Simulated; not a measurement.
# ZrTa: a trial structure relaxed

The task: take a trial cell of ZrTa to zero force and stress.

Program: an electronic-structure code. Level of theory: DFT PBE, scalar-relativistic, plane waves, PAW. These are calculated values, not measurements.

### 1 The system as given

Symmetry: P4/mmm, No. 123, tetragonal system. The conventional cell has a = 2.943 Å, b = 2.943 Å, c = 3.849 Å, α = 90.00°, β = 90.00°, γ = 90.00°. Zr (site symmetry 4/mmm) has 8 Ta at 2.83 Å and 4 Zr at 2.94 Å as nearest neighbours. Ta (site symmetry 4/mmm) is surrounded by 8 Zr at 2.83 Å and 4 Ta at 2.94 Å.

Structure file:

```cif
data_structure
_symmetry_space_group_name_H-M 'P4/mmm'
_symmetry_Int_Tables_number 123
_cell_length_a 2.9434
_cell_length_b 2.9434
_cell_length_c 3.8492
_cell_angle_alpha 90.000
_cell_angle_beta 90.000
_cell_angle_gamma 90.000
_cell_volume 33.35
loop_
_atom_site_label
_atom_site_type_symbol
_atom_site_symmetry_multiplicity
_atom_site_Wyckoff_symbol
_atom_site_fract_x
_atom_site_fract_y
_atom_site_fract_z
_atom_site_occupancy
Zr1 Zr 1 a 0.00000 0.00000 0.00000 1
Ta1 Ta 1 d 0.50000 0.50000 0.50000 1
```

The cell is invented: species swapped into a database cell of VRh (P4/mmm, No. 123), with Ta on the V sites and Zr on the Rh sites. Its size is a rough estimate.

### 2 The guess as it stands, on a coarse mesh

input.yaml

```yaml
crystal:
  lattice:
    - [2.94341434, 0.0, 0.0]
    - [0.0, 2.94341434, 0.0]
    - [0.0, 0.0, 3.84924495]
  atoms:
    - { symbol: Zr, position: [0.0, 0.0, 0.0] }
    - { symbol: Ta, position: [0.5, 0.5, 0.5] }
basis:
  ecutwfc: 420
kpoints:
  mp_grid: { grid: [6, 6, 4] }
hamiltonian:
  xc: pbe
scf:
  occupations: { method: gaussian, width: 0.1 }
  lower_state_search: "off"
output:
  forces: true
  stress: true
  eigenvalues: true
```

On the command line:

```sh
$ dft run input.yaml --threads 1 --pin off --max-ram 2560MiB --backend cpu --events-out ev --progress --plain --runs-dir out
```

Log, shortened:

```text
Warning: RAYON_NUM_THREADS=1 ignored (pool sized by the plan → 1); use --threads N
[...]
Pseudopotentials: kind: paw
Pseudopotential: Zr, paw, valence charge 12, recommended cutoff 420 eV (normal), Zr.paw
Pseudopotential: Ta, paw, valence charge 13, recommended cutoff 420 eV (normal), Ta.paw
Functional definition: PBE
[...]
Crystal: 2 atoms, lattice volume = 33.349 Å³
Basis set: ecut = 420 eV, 633 PW (Γ), exchange–correlation on 40×40×54 points (8 copies of the dense FFT grid, shifted against one another)
Bands: 17, of which v1, the nominal top of the filled ones, is band 13 counted from 1 (12 counted from 0)
Symmetry: 16 space group operations
Space group: P4/mmm (ITA 123), of the structure as read, at distance tolerance 3.2e-5 Å
[...]
SCF converged after 6 iterations
Free energy (F): -14114.698978 eV
[...]
E sigma→0 (E₀):  -14114.691818 eV
Entropy (-TS):   -0.014322 eV (-7.161 meV/atom)
Fermi energy:    20.379273 eV
[...]
--- Forces (eV/Å), atoms counted from 1 ---
  atom   1  Zr    -0.00000000    -0.00000000     0.00000000
  atom   2  Ta     0.00000000     0.00000000     0.00000000
[...]
--- Stress (GPa, compression-positive) ---
       43.469289       0.000000       0.000000
        0.000000      43.469289       0.000000
        0.000000       0.000000      37.459184
  P = ⅓ Tr σ = 41.4659 GPa (414.659 kbar)
--- Band table (eV; the first three rows and the last of 30) ---
  k-point 0: bands = ["-46.7831", "-27.3966", "-13.5769", "-13.1112", "-13.1112", "-5.4710", "-4.9999", "-4.9999", "13.1171", "15.6537", "16.4325", "20.8071", "20.8071", "21.9109", "23.8066", "25.4329", "26.1360"]
[...]
```

Run time: 1 s. Hardware: 1 thread of Arm Neoverse V2, shared host; peak memory 0.29 GiB.

Read-out: pressure 41.5 GPa, largest force 0.00 eV/Å, gap on this mesh none (metal). A cheap, loose relaxation comes first.

### 3 A loose first relaxation

input.yaml, as its differences from that of step 2:

```diff
@@ -21 +21,6 @@
   eigenvalues: true
+relax:
+  adjacent_minimum: "off"
+  f_tol: 0.04
+  max_steps: 70
+  cell: { stress_tol: 0.4 }
```

On the command line:

```sh
$ dft run input.yaml --threads 1 --pin off --max-ram 2560MiB --backend cpu --events-out ev --progress --plain --runs-dir out
```

Log:

```text
Warning: RAYON_NUM_THREADS=1 ignored (pool sized by the plan → 1); use --threads N
Engine: dft, aarch64-unknown-linux-gnu
[... 4 set-up lines as earlier in the session ...]
  parameter kappa = 0.804
  parameter beta = 0.06672455060314922
  exchange = pbe_x(kappa = kappa, mu = beta*pi^2/3)
  correlation = pbe_c(beta = beta)
Crystal: 2 atoms, lattice volume = 33.349 Å³
Basis set: ecut = 420 eV, 633 PW (Γ), exchange–correlation on 40×40×54 points (8 copies of the dense FFT grid, shifted against one another)
Bands: 17, of which v1, the nominal top of the filled ones, is band 13 counted from 1 (12 counted from 0)
[... 2 set-up lines as earlier in the session ...]
k-points: 30 of 144
Non-local potential: Zr, projectors of the file, l = 0: 3, l = 1: 2, l = 2: 2, l = 3: 2
Non-local potential: Ta, projectors of the file, l = 0: 3, l = 1: 2, l = 2: 2, l = 3: 1
PAW form: soft (Blöchl's): semilocal exchange-correlation on the pseudo side does not see the compensation charge
PAW one-centre angular grid: Zr, 590 points (default); XC on 64 Gauss nodes
PAW one-centre angular grid: Ta, 590 points (default); XC on 64 Gauss nodes
Initial density: superposition of atomic densities (neutral atoms: chi_scale 0, normalization atom), corrected by the library's trained network
Initial wavefunctions: pseudopotential atomic-orbital guess
Functional: x = pbe(κ = 0.804, μ = 0.2195149727645171), c = pbe(β = 0.06672455060314922)
SCF iter   1: F=—  HF=-14114.699005 eV  |F-HF|=—  |Δ(HF+E_count)|=         —  Δρ=5.61e-3  dr2=8.55e-3  ethr=1.77e-3  ⟨swp⟩=5.1  Hψ=2257  notcnv=0
preconditioner: auto → none  [metal: Δε(μ)=0.079 eV  Ē_g=4.933 eV  σ=0.100 eV  W_gap=0.41  n_scr=6 (ndim 8)  ℏωp=19.3 eV  f_vac=0.000  D(μ)=2.84/eV (n_scr^D=36)  sad-step TF]
SCF iter   2: F=—  HF=-14114.699602 eV  |F-HF|=—  |Δ(HF+E_count)|=   5.97e-4  Δρ=3.38e-3  dr2=3.58e-3  ethr=3.42e-5  ⟨swp⟩=1.3  Hψ=782  notcnv=0
SCF iter   3: F=—  HF=-14114.698971 eV  |F-HF|=—  |Δ(HF+E_count)|=   6.31e-4  Δρ=4.24e-4  dr2=3.70e-5  ethr=1.43e-5  ⟨swp⟩=2.0  Hψ=631  notcnv=0
SCF iter   4: F=—  HF=-14114.698979 eV  |F-HF|=—  |Δ(HF+E_count)|=   7.75e-6  Δρ=8.34e-5  dr2=1.71e-6  ethr=1.48e-7  ⟨swp⟩=2.0  Hψ=862  notcnv=0
SCF iter   5: F=—  HF=-14114.698979 eV  |F-HF|=—  |Δ(HF+E_count)|=   4.53e-7  Δρ=2.84e-5  dr2=1.91e-7  ethr=6.85e-9  ⟨swp⟩=2.7  Hψ=797  notcnv=0
SCF iter   6: F=-14114.698978 eV  HF=-14114.698979 eV  |F-HF|=1.68e-8  |Δ(HF+E_count)|=   4.73e-8  Δρ=1.02e-5  dr2=2.56e-8  ethr=4.00e-10  ⟨swp⟩=5.7  Hψ=1999  notcnv=0
SCF 1 converged in 6 iterations: F = -14114.698978 eV  dr2 = 2.56e-8
relax step   1: F+E_penalty+E_count = -14114.69897849 eV  Δ(F+E_penalty+E_count) = +0.000e0 eV  max|allowed force component| = 2.367e-30 eV/Å  Δτ_max = 0.0000 Å  P = +41.466 GPa  Ω = 33.349 Å³  (6 SCF iters, dr2 threshold 1.00e-7 eV, accepted)
Crystal: 2 atoms, lattice volume = 38.228 Å³
Basis set: ecut = 420 eV, 773 PW (Γ), exchange–correlation on 40×40×54 points (8 copies of the dense FFT grid, shifted against one another)
Initial density: handed on by an earlier stage of this run
Initial wavefunctions: those handed on with the density
iter 1 solved again at ethr=3.84e-5 eV; its pass at ethr=3.10e-3 eV (dr2=9.61e-3 eV) is discarded
SCF iter   1: F=—  HF=-14115.471767 eV  |F-HF|=—  |Δ(HF+E_count)|=         —  Δρ=4.66e-3  dr2=1.01e-2  ethr=3.84e-5  ⟨swp⟩=2.1  Hψ=3285  notcnv=0
preconditioner: auto → none  [metal: Δε(μ)=0.013 eV  Ē_g=4.372 eV  σ=0.100 eV  W_gap=0.08  n_scr=6 (ndim 8)  ℏωp=18.0 eV  f_vac=0.000  D(μ)=4.31/eV (n_scr^D=56)]
SCF iter   2: F=—  HF=-14115.471609 eV  |F-HF|=—  |Δ(HF+E_count)|=   1.58e-4  Δρ=2.06e-3  dr2=1.12e-3  ethr=3.84e-5  ⟨swp⟩=1.5  Hψ=527  notcnv=0
SCF iter   3: F=—  HF=-14115.471903 eV  |F-HF|=—  |Δ(HF+E_count)|=   2.94e-4  Δρ=5.99e-4  dr2=2.27e-4  ethr=4.48e-6  ⟨swp⟩=2.2  Hψ=646  notcnv=0
SCF iter   4: F=—  HF=-14115.471897 eV  |F-HF|=—  |Δ(HF+E_count)|=   6.10e-6  Δρ=1.02e-4  dr2=2.20e-6  ethr=9.08e-7  ⟨swp⟩=1.9  Hψ=601  notcnv=0
SCF iter   5: F=—  HF=-14115.471902 eV  |F-HF|=—  |Δ(HF+E_count)|=   5.67e-6  Δρ=1.27e-5  dr2=3.04e-8  ethr=8.82e-9  ⟨swp⟩=2.3  Hψ=797  notcnv=0
SCF iter   6: F=-14115.471902 eV  HF=-14115.471902 eV  |F-HF|=2.31e-10  |Δ(HF+E_count)|=   1.13e-8  Δρ=1.85e-6  dr2=9.78e-10  ethr=1.22e-10  ⟨swp⟩=2.1  Hψ=1695  notcnv=0
the search or the solves at the SCF's close seem to have found levels that the self-consistency loop had missed (the run counts 1). By its estimate they hold under 1e-12 electrons; where the run keeps them, the occupations were computed again with them
SCF 2 converged in 6 iterations: F = -14115.471902 eV  dr2 = 9.78e-10
relax step   2: F+E_penalty+E_count = -14115.47190249 eV  Δ(F+E_penalty+E_count) = -7.729e-1 eV  max|allowed force component| = 1.450e-29 eV/Å  Δτ_max = 0.0000 Å  P = +12.175 GPa  Ω = 38.228 Å³  energy of the carried Pulay correction = -1.644e-3 eV  (6 SCF iters, dr2 threshold 2.00e-7 eV, accepted)
Crystal: 2 atoms, lattice volume = 40.712 Å³
Basis set: ecut = 420 eV, 805 PW (Γ), exchange–correlation on 40×40×54 points (8 copies of the dense FFT grid, shifted against one another)
iter 1 solved again at ethr=9.28e-6 eV; its pass at ethr=3.10e-3 eV (dr2=2.32e-3 eV) is discarded
SCF iter   1: F=—  HF=-14115.584193 eV  |F-HF|=—  |Δ(HF+E_count)|=         —  Δρ=2.51e-3  dr2=2.32e-3  ethr=9.28e-6  ⟨swp⟩=1.9  Hψ=3449  notcnv=0
preconditioner: auto → Kerker (q_TF=auto, 2.515 Å⁻¹)  [metal: Δε(μ)=0.023 eV  Ē_g=4.128 eV  σ=0.100 eV  W_gap=0.13  n_scr=14 (ndim 8)  ℏωp=17.5 eV  f_vac=0.000  D(μ)=4.25/eV (n_scr^D=56)]
SCF iter   2: F=—  HF=-14115.584011 eV  |F-HF|=—  |Δ(HF+E_count)|=   1.81e-4  Δρ=1.35e-3  dr2=5.21e-4  ethr=9.28e-6  ⟨swp⟩=1.6  Hψ=541  notcnv=0
SCF iter   3: F=—  HF=-14115.583967 eV  |F-HF|=—  |Δ(HF+E_count)|=   4.39e-5  Δρ=3.54e-4  dr2=6.73e-5  ethr=2.09e-6  ⟨swp⟩=1.5  Hψ=549  notcnv=0
SCF iter   4: F=—  HF=-14115.583947 eV  |F-HF|=—  |Δ(HF+E_count)|=   2.03e-5  Δρ=7.65e-5  dr2=2.84e-6  ethr=2.69e-7  ⟨swp⟩=1.9  Hψ=596  notcnv=0
SCF iter   5: F=-14115.583947 eV  HF=-14115.583947 eV  |F-HF|=2.21e-8  |Δ(HF+E_count)|=   3.52e-7  Δρ=1.27e-5  dr2=6.40e-8  ethr=8.00e-10  ⟨swp⟩=3.2  Hψ=2036  notcnv=0
SCF 3 converged in 5 iterations: F = -14115.583947 eV  dr2 = 6.40e-8
relax step   3: F+E_penalty+E_count = -14115.58394679 eV  Δ(F+E_penalty+E_count) = -1.120e-1 eV  max|allowed force component| = 4.930e-31 eV/Å  Δτ_max = 0.0000 Å  P = +2.715 GPa  Ω = 40.712 Å³  energy of the carried Pulay correction = -2.397e-3 eV  (5 SCF iters, dr2 threshold 2.00e-7 eV, accepted)
[... from here on, the SCF cycles and remarks between the steps are left out ...]
relax step   4: F+E_penalty+E_count = -14115.59337962 eV  Δ(F+E_penalty+E_count) = -9.433e-3 eV  max|allowed force component| = 4.832e-30 eV/Å  Δτ_max = 0.0000 Å  P = -0.877 GPa  Ω = 41.837 Å³  energy of the carried Pulay correction = -2.718e-3 eV  (5 SCF iters, dr2 threshold 2.00e-7 eV, accepted)
relax step   5: F+E_penalty+E_count = -14115.59782847 eV  Δ(F+E_penalty+E_count) = -4.449e-3 eV  max|allowed force component| = 6.311e-30 eV/Å  Δτ_max = 0.0000 Å  P = -0.783 GPa  Ω = 41.812 Å³  energy of the carried Pulay correction = -2.706e-3 eV  (4 SCF iters, dr2 threshold 2.00e-7 eV, accepted)
relax step   6: F+E_penalty+E_count = -14115.61474909 eV  Δ(F+E_penalty+E_count) = -1.692e-2 eV  max|allowed force component| = 5.029e-30 eV/Å  Δτ_max = 0.0000 Å  P = -0.113 GPa  Ω = 41.505 Å³  energy of the carried Pulay correction = -2.592e-3 eV  (6 SCF iters, dr2 threshold 2.00e-7 eV, accepted)
relax step   7: F+E_penalty+E_count = -14115.64321359 eV  Δ(F+E_penalty+E_count) = -2.846e-2 eV  max|allowed force component| = 4.881e-30 eV/Å  Δτ_max = 0.0000 Å  P = -0.268 GPa  Ω = 41.254 Å³  energy of the carried Pulay correction = -2.493e-3 eV  (6 SCF iters, dr2 threshold 2.00e-7 eV, accepted)
relax step   8: F+E_penalty+E_count = -14115.66018760 eV  Δ(F+E_penalty+E_count) = -1.697e-2 eV  max|allowed force component| = 1.578e-30 eV/Å  Δτ_max = 0.0000 Å  P = +0.379 GPa  Ω = 40.823 Å³  energy of the carried Pulay correction = -2.341e-3 eV  (6 SCF iters, dr2 threshold 2.00e-7 eV, accepted)
relax step   9: F+E_penalty+E_count = -14115.66110198 eV  Δ(F+E_penalty+E_count) = -9.144e-4 eV  max|allowed force component| = 4.930e-32 eV/Å  Δτ_max = 0.0000 Å  P = +0.370 GPa  Ω = 40.484 Å³  energy of the carried Pulay correction = -2.215e-3 eV  (6 SCF iters, dr2 threshold 2.00e-7 eV, accepted)
relax step  10: F+E_penalty+E_count = -14115.66871624 eV  Δ(F+E_penalty+E_count) = -7.614e-3 eV  max|allowed force component| = 4.807e-30 eV/Å  Δτ_max = 0.0000 Å  P = -0.106 GPa  Ω = 40.834 Å³  energy of the carried Pulay correction = -2.334e-3 eV  (6 SCF iters, dr2 threshold 2.00e-7 eV, accepted)
relax step  11: F+E_penalty+E_count = -14115.66978637 eV  Δ(F+E_penalty+E_count) = -1.070e-3 eV  max|allowed force component| = 1.479e-31 eV/Å  Δτ_max = 0.0000 Å  P = -0.007 GPa  Ω = 40.736 Å³  energy of the carried Pulay correction = -2.300e-3 eV  (6 SCF iters, dr2 threshold 2.00e-7 eV, accepted)
relax step  12: F+E_penalty+E_count = -14115.68873665 eV  Δ(F+E_penalty+E_count) = -1.895e-2 eV  max|allowed force component| = 0.000e0 eV/Å  Δτ_max = 0.0000 Å  P = +0.513 GPa  Ω = 40.736 Å³  stress off target by 1.37e0 GPa  SCF on the basis re-selected at this cell (its energy is not comparable with the rows above)  (6 SCF iters)
relax step  13: F+E_penalty+E_count = -14115.68991595 eV  Δ(F+E_penalty+E_count) = -1.179e-3 eV  max|allowed force component| = 1.676e-30 eV/Å  Δτ_max = 0.0000 Å  P = -0.270 GPa  Ω = 40.941 Å³  energy of the carried Pulay correction = -4.112e-5 eV  (6 SCF iters, dr2 threshold 2.00e-7 eV, accepted)
iter 1 solved again at ethr=4.31e-8 eV; its pass at ethr=3.10e-3 eV (dr2=1.08e-5 eV) is discarded
SCF iter   1: F=—  HF=-14115.689917 eV  |F-HF|=—  |Δ(HF+E_count)|=         —  Δρ=1.27e-4  dr2=1.44e-7  ethr=4.31e-8  ⟨swp⟩=3.1  Hψ=3708  notcnv=0
preconditioner: auto → none  [metal: Δε(μ)=0.041 eV  Ē_g=4.194 eV  σ=0.100 eV  W_gap=0.23  n_scr=6 (ndim 8)  ℏωp=17.4 eV  f_vac=0.000  D(μ)=3.84/eV (n_scr^D=46)]
SCF iter   2: F=—  HF=-14115.689955 eV  |F-HF|=—  |Δ(HF+E_count)|=   3.76e-5  Δρ=6.35e-5  dr2=3.60e-8  ethr=5.75e-10  ⟨swp⟩=1.6  Hψ=563  notcnv=0
SCF iter   3: F=—  HF=-14115.689959 eV  |F-HF|=—  |Δ(HF+E_count)|=   3.96e-6  Δρ=2.52e-6  dr2=6.70e-9  ethr=1.44e-10  ⟨swp⟩=1.0  Hψ=518  notcnv=0
iter 4 did not close the SCF: its close was put off for the readings that it lacked (scf_convergence_deferred on its scf_iter line)
SCF iter   4: F=-14115.689959 eV  HF=-14115.689959 eV  |F-HF|=4.18e-11  |Δ(HF+E_count)|=   1.14e-9  Δρ=3.55e-7  dr2=9.33e-11  ethr=2.68e-11  ⟨swp⟩=1.1  Hψ=512  notcnv=0
iter 5 did not close the SCF: its close was put off for the readings that it lacked (scf_convergence_deferred on its scf_iter line)
SCF iter   5: F=-14115.689959 eV  HF=-14115.689959 eV  |F-HF|=5.46e-12  |Δ(HF+E_count)|=  1.82e-11  Δρ=7.82e-8  dr2=1.34e-12  ethr=1.00e-12  ⟨swp⟩=1.0  Hψ=510  notcnv=0
SCF iter   6: F=-14115.689959 eV  HF=-14115.689959 eV  |F-HF|=0.00e0  |Δ(HF+E_count)|=  9.09e-12  Δρ=1.36e-8  dr2=4.30e-14  ethr=1.00e-12  ⟨swp⟩=1.9  Hψ=1240  notcnv=0
SCF 14 converged in 6 iterations: F = -14115.689959 eV  dr2 = 4.30e-14
relax step  14: F+E_penalty+E_count = -14115.68995897 eV  Δ(F+E_penalty+E_count) = -4.302e-5 eV  max|allowed force component| = 1.652e-30 eV/Å  Δτ_max = 0.0000 Å  P = -0.270 GPa  Ω = 40.941 Å³  stress off target by 3.00e-1 GPa  SCF on the basis re-selected at this cell (its energy is not comparable with the rows above)  (6 SCF iters)
basis re-selected at this cell: Δ(F+E_penalty+E_count) = -4.302e-5 eV, ΔP = +0.000 GPa vs the last step (what re-selecting the basis moved, of the pressure what is left beyond the Pulay correction that the steps carried, after the strain that the cell walked since its last selection, with what the two solves' SCF thresholds leave and, on support functions, any second-order correction that the steps lacked; it is no measure of the basis error at this ecutwfc). This SCF's stress stands 3.00e-1 GPa from its target on what of the cell is left free (relax.cell.stress_tol is 4.00e-1 GPa) and its largest allowed force component is 1.65e-30 eV/Å (relax.f_tol is 4.00e-2 eV/Å): within both
SCF converged after 6 iterations
Free energy (F): -14115.689959 eV
Harris-Foulkes:  -14115.689959 eV  (|F-HF|=0.00e0)
Internal energy: -14115.670755 eV  (E = F + TS)
E sigma→0 (E₀):  -14115.680357 eV
Entropy (-TS):   -0.019204 eV (-9.602 meV/atom)
Fermi energy:    16.067965 eV
--- Per-component energies (eV) ---
  E_band       = -207.161981
  E_kinetic    = 698.877262
  E_local      = -1197.181590  (includes V_loc(G=0)·N_el)
  E_nonlocal   = 95.092953
  E_hartree    = 391.880129
  E_xc         = -379.844079
  E_vxc        = -394.657407  (∫ρ·V_xc dr)
  E_paw        = -11350.466565  (= ΣΔE_a)
  E_vpaw       = -193.053623  (= ΣTr[D̂ρ^β])
  E_aug_tail   = 0.000168  (compensation charges beyond the density's cutoff)
  E_ewald      = -2374.029032
  E_smearing   = -0.019204  (= −TS)
  E_closure    = 0.000000  (closes the sum)
  Σ components = -14115.689959   (vs F -14115.689959, Δ=0.00e0)
--- Forces (eV/Å), atoms counted from 1 ---
  atom   1  Zr     0.00000000    -0.00000000     0.00000000
  atom   2  Ta     0.00000000     0.00000000     0.00000000
  max |Σ_I F_I| component: 3.20e-30 eV/Å
--- Stress (GPa, compression-positive) ---
       -0.255238       0.000000       0.000000
        0.000000      -0.255238       0.000000
        0.000000       0.000000      -0.300087
  P = ⅓ Tr σ = -0.2702 GPa (-2.702 kbar)
--- Band table (eV; the first three rows and the last of 30) ---
  k-point 0: bands = ["-51.4059", "-32.1931", "-17.9284", "-17.5578", "-17.5578", "-10.1930", "-9.6314", "-9.6314", "9.3288", "12.5681", "13.6130", "15.6667", "17.5058", "17.8248", "17.9658", "17.9658", "21.1123"]
  k-point 1: bands = ["-51.4059", "-32.1936", "-17.9205", "-17.5575", "-17.5575", "-10.2179", "-9.6327", "-9.6327", "9.8577", "12.5881", "13.8280", "15.3205", "16.4777", "17.1659", "18.3702", "18.3702", "21.2011"]
  k-point 2: bands = ["-51.4059", "-32.1941", "-17.9126", "-17.5572", "-17.5572", "-10.2428", "-9.6339", "-9.6339", "10.6939", "12.2627", "14.2180", "14.8064", "15.8938", "16.3142", "19.2450", "19.2450", "19.9509"]
  k-point 29: bands = ["-51.3167", "-31.8845", "-18.1970", "-18.1970", "-17.7518", "-10.7224", "-10.7224", "-9.9081", "13.2636", "13.4460", "15.4771", "15.4771", "15.7246", "15.7246", "17.5610", "18.8062", "23.3749"]
--- Relaxed structure (12 steps of the walk, 12 accepted, 2 SCFs on fresh bases) ---
  F+E_penalty+E_count = -14115.68995897 eV   max|allowed force component| = 1.652e-30 eV/Å   (the final SCF, on the basis selected at the relaxed cell)
  cell:  # Å, volume = 40.9413 Å³
    - [2.8860033989834135, 7.48493500032998e-34, 0.0]
    - [7.48493500032998e-34, 2.8860033989834135, 0.0]
    - [0.0, 0.0, 4.915502077846067]
  atoms:
    - { symbol: Zr, position: [9.584741107069181e-37, 1.0543215217776099e-36, 0.0] }
    - { symbol: Ta, position: [0.5, 0.5, 0.49999999999999994] }
```

Wall time 15 s (1 thread of Arm Neoverse V2, shared host); peak memory 0.31 GiB.

The steps of the relaxation:

| step | energy from step 1 (eV/cell) | largest force component (eV/Å) | pressure (GPa) | volume (Å³) |
| --- | --- | --- | --- | --- |
| 1 | 0.0000 | 0.0000 | 41.47 | 33.35 |
| 2 | -0.7729 | 0.0000 | 12.18 | 38.23 |
| 3 | -0.8850 | 0.0000 | 2.72 | 40.71 |
| 4 | -0.8944 | 0.0000 | -0.88 | 41.84 |
| 5 | -0.8988 | 0.0000 | -0.78 | 41.81 |
| 6 | -0.9158 | 0.0000 | -0.11 | 41.51 |
| 7 | -0.9442 | 0.0000 | -0.27 | 41.25 |
| 8 | -0.9612 | 0.0000 | 0.38 | 40.82 |
| 9 | -0.9621 | 0.0000 | 0.37 | 40.48 |
| 10 | -0.9697 | 0.0000 | -0.11 | 40.83 |
| 11 | -0.9708 | 0.0000 | -0.01 | 40.74 |
| 12 | -0.9898 | 0.0000 | 0.51 | 40.74 |
| 13 | -0.9909 | 0.0000 | -0.27 | 40.94 |
| 14 | -0.9910 | 0.0000 | -0.27 | 40.94 |

Step 1 is the start. Steps 12, 14 each repeat the geometry before them on a plane-wave basis chosen anew, so the energy can jump there without any move.

|  | before | after | change |
| --- | --- | --- | --- |
| a (Å) | 2.943 | 2.886 | -2.0 % |
| b (Å) | 2.943 | 2.886 | -2.0 % |
| c (Å) | 3.849 | 4.916 | +27.7 % |
| volume (Å³/atom) | 16.67 | 20.47 | +22.8 % |
| shortest distance (Å) | 2.835 | 2.886 | +1.8 % |
| space group (0.01 Å) | P4/mmm | P4/mmm | same |

The run keeps the 16 symmetry operations of the start, so it could not have lowered the symmetry.

### 4 Spin check on a coarse mesh

input.yaml

```yaml
crystal:
  lattice:
    - [2.886003399, 0.0, 0.0]
    - [0.0, 2.886003399, 0.0]
    - [0.0, 0.0, 4.9155020778]
  atoms:
    - { symbol: Zr, position: [0.0, 0.0, 0.0], spin: 1.0 }
    - { symbol: Ta, position: [0.5, 0.5, 0.5] }
basis:
  ecutwfc: 420
kpoints:
  mp_grid: { grid: [6, 6, 4] }
hamiltonian:
  xc: pbe
scf:
  occupations: { method: gaussian, width: 0.1 }
  lower_state_search: "off"
output:
  forces: true
  stress: true
  eigenvalues: true
  populations: true
magnetization:
  spin_polarized: true
```

On the command line:

```sh
$ dft run input.yaml --threads 1 --pin off --max-ram 2560MiB --backend cpu --events-out ev --progress --plain --runs-dir out
```

Log, shortened:

```text
[...]
SCF converged after 20 iterations
Magnetization: 0.0000 μB (12.5000 up, 12.5000 down)
Absolute magnetization: 0.0000 μB (∫|ρ↑−ρ↓|, with the PAW one-centre terms)
Spin contamination: 0.0000 ħ² per cell (⟨S²⟩ above its minimum at these occupations)
Per-site moments (μB) at R_I (Å): [(4.76434508875594e-6, 1.1904764020875), (9.575528280216968e-6, 1.1904764020875)]
Free energy (F): -14115.689959 eV
[...]
  P = ⅓ Tr σ = -0.2702 GPa (-2.702 kbar)
--- Band table (eV; the first three rows and the last of 60) ---
  k-point 0 ↑: bands = ["-51.4059", "-32.1931", "-17.9284", "-17.5578", "-17.5578", "-10.1930", "-9.6314", "-9.6314", "9.3288", "12.5681", "13.6130", "15.6667", "17.5058", "17.8248", "17.9658", "17.9658", "21.1123"]
[...]
--- Löwdin populations: 2 sites ---
  site symbol       q [e]    m [muB]
     0     Zr     11.9638     0.0000
     1     Ta     12.8780     0.0000
  spilling = 0.006328 (of n_electrons = 25.000000)
```

Wall time 5.7 s (1 thread of Arm Neoverse V2, shared host); peak memory 0.31 GiB.

By site:

```
atom  Löwdin electrons
 Zr1             11.96
 Ta2             12.88
```

The Löwdin counts miss 0.16 of the 25 electrons, which the atomic orbitals do not span, so they are no charges.

The same cell is solved with trial moments on Zr. The largest site moment that stays is 0.00 μB and the cell's total 0.00 μB. The workflow keeps spin only above 0.25 μB on a site, so the next run goes without spin.

(Part 1 of 3 ends here.)
